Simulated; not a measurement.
# TiW2N3: what a guessed cell relaxes into

Where does this trial cell of TiW2N3 go when cell and atoms are let free?

Method: DFT PBE, scalar-relativistic, plane waves, PAW.

2 further runs of the same task are left out: 1 that didn't finish, 1 set aside as unsound or not needed. Runs told in other sessions of the task aren't counted.

## (1) The structure to begin with

The structure is trigonal, space group P-3m1 (No. 164). The conventional cell has a = 3.350 Å, b = 3.350 Å, c = 8.207 Å, α = 90.00°, β = 90.00°, γ = 120.00°. Around Ti (site symmetry -3m) lie 6 N at 2.37 Å. W (site symmetry 3m) is surrounded by 6 N at 2.37 Å. N (site symmetry 3m) is surrounded by 3 W at 2.37 Å and 3 Ti at 2.37 Å. Around N (site symmetry -3m) lie 6 W at 2.37 Å.

Structure file:

```xyz
6
Lattice="3.3503 0.0000 0.0000 -1.6752 2.9015 0.0000 0.0000 0.0000 8.2066" Properties=species:S:1:pos:R:3 pbc="T T T"
Ti    0.0000    0.0000    4.1033
W     1.6752    0.9672    6.8388
W     0.0000    1.9343    1.3678
N     0.0000    1.9343    5.4710
N     1.6752    0.9672    2.7355
N     0.0000    0.0000    0.0000
```

The start is an ordering of an alloy on its end members' structure types: elements ordered on the sites of the WN type, W/Ti on W (P-3m1, No. 164).

## (2) A first look at the guess

The input, input.yaml:

```yaml
crystal:
  lattice:
    - [3.35031909, 0.0, 0.0]
    - [-1.67515954, 2.90146144, 0.0]
    - [0.0, 0.0, 8.20657224]
  atoms:
    - { symbol: Ti, position: [0.0, 0.0, 0.5], spin: 1.0 }
    - { symbol: W, position: [0.66666667, 0.33333333, 0.83333333] }
    - { symbol: W, position: [0.33333333, 0.66666667, 0.16666667] }
    - { symbol: "N", position: [0.33333333, 0.66666667, 0.66666667] }
    - { symbol: "N", position: [0.66666667, 0.33333333, 0.33333333] }
    - { symbol: "N", position: [0.0, 0.0, 0.0] }
basis:
  ecutwfc: 420
kpoints:
  mp_grid: { grid: [6, 6, 2] }
hamiltonian:
  xc: pbe
scf:
  occupations: { method: gaussian, width: 0.1 }
  lower_state_search: "off"
output:
  forces: true
  stress: true
  eigenvalues: true
  populations: true
magnetization:
  spin_polarized: true
```

Started as:

```sh
> dft run input.yaml --threads 1 --pin off --max-ram 2560MiB --backend cpu --events-out ev --progress --plain --runs-dir out
```

The log of the run, shortened:

```text
Warning: RAYON_NUM_THREADS=1 ignored (pool sized by the plan → 1); use --threads N
[...]
Pseudopotentials: kind: paw
Pseudopotential: Ti, paw, valence charge 12, recommended cutoff 420 eV (normal), Ti.paw
Pseudopotential: W, paw, valence charge 14, recommended cutoff 420 eV (normal), W.paw
Pseudopotential: N, paw, valence charge 5, recommended cutoff 420 eV (normal), N.paw
Functional definition: PBE
[...]
Crystal: 6 atoms, lattice volume = 79.775 Å³
Basis set: ecut = 420 eV, 1587 PW (Γ), exchange–correlation on 48×48×120 points (8 copies of the dense FFT grid, shifted against one another)
Bands: 34, of which v1, the nominal top of the filled ones, is band 28 counted from 1 (27 counted from 0)
Symmetry: 12 space group operations
Space group: P-3m1 (ITA 164), of the structure as read, at distance tolerance 4.3e-5 Å
[...]
WARN: the starting moments were not kept: the SCF closed with an absolute magnetisation of 1.9e-5 μB, where they sum to 1 μB in size (1 site). That is at most 0.1 of that sum. Measured as dr2_m measures the in/out step, that magnetisation stands 3.4e-11 eV from none, at or under the [...]
--- Forces (eV/Å), atoms counted from 1 ---
  atom   1  Ti     0.00000000    -0.00000000     0.00000000
  atom   2  W     -0.00000000     0.00000000    -0.80934047
  atom   3  W      0.00000000    -0.00000000     0.80934047
  atom   4  N      0.00000000    -0.00000000     0.58476023
  atom   5  N     -0.00000000     0.00000000    -0.58476023
  atom   6  N      0.00000000     0.00000000     0.00000000
[...]
--- Stress (GPa, compression-positive) ---
      -49.692283       0.000000      -0.000000
        0.000000     -49.692283       0.000000
       -0.000000       0.000000     -48.179278
  P = ⅓ Tr σ = -49.1879 GPa (-491.879 kbar)
--- Band table (eV; the first three rows and the last of 28) ---
[...]
--- Löwdin populations: 6 sites ---
  site symbol       q [e]    m [muB]
     0     Ti     11.0464     0.0000
     1      W     13.0951    -0.0000
     2      W     13.0951    -0.0000
     3      N      5.8433     0.0000
     4      N      5.8433     0.0000
     5      N      5.8246     0.0000
  spilling = 0.004587 (of n_electrons = 55.000000)
```

Wall time 29 s (1 thread of Intel Xeon at 2.50GHz (Skylake/Cascade Lake), shared host); peak memory 0.43 GiB.

Site by site:

```tsv
atom	Löwdin electrons
Ti1	11.05
W2	13.09
W3	13.09
N4	5.84
N5	5.84
N6	5.82
```

The Löwdin counts miss 0.25 of the 55 electrons, which the atomic orbitals do not span, so they are no charges.

From the probe: pressure -49.2 GPa, largest force 0.81 eV/Å, gap on this mesh none (metal). A guess like this is first relaxed loosely on the coarse mesh.

[end of part 1 of 3]
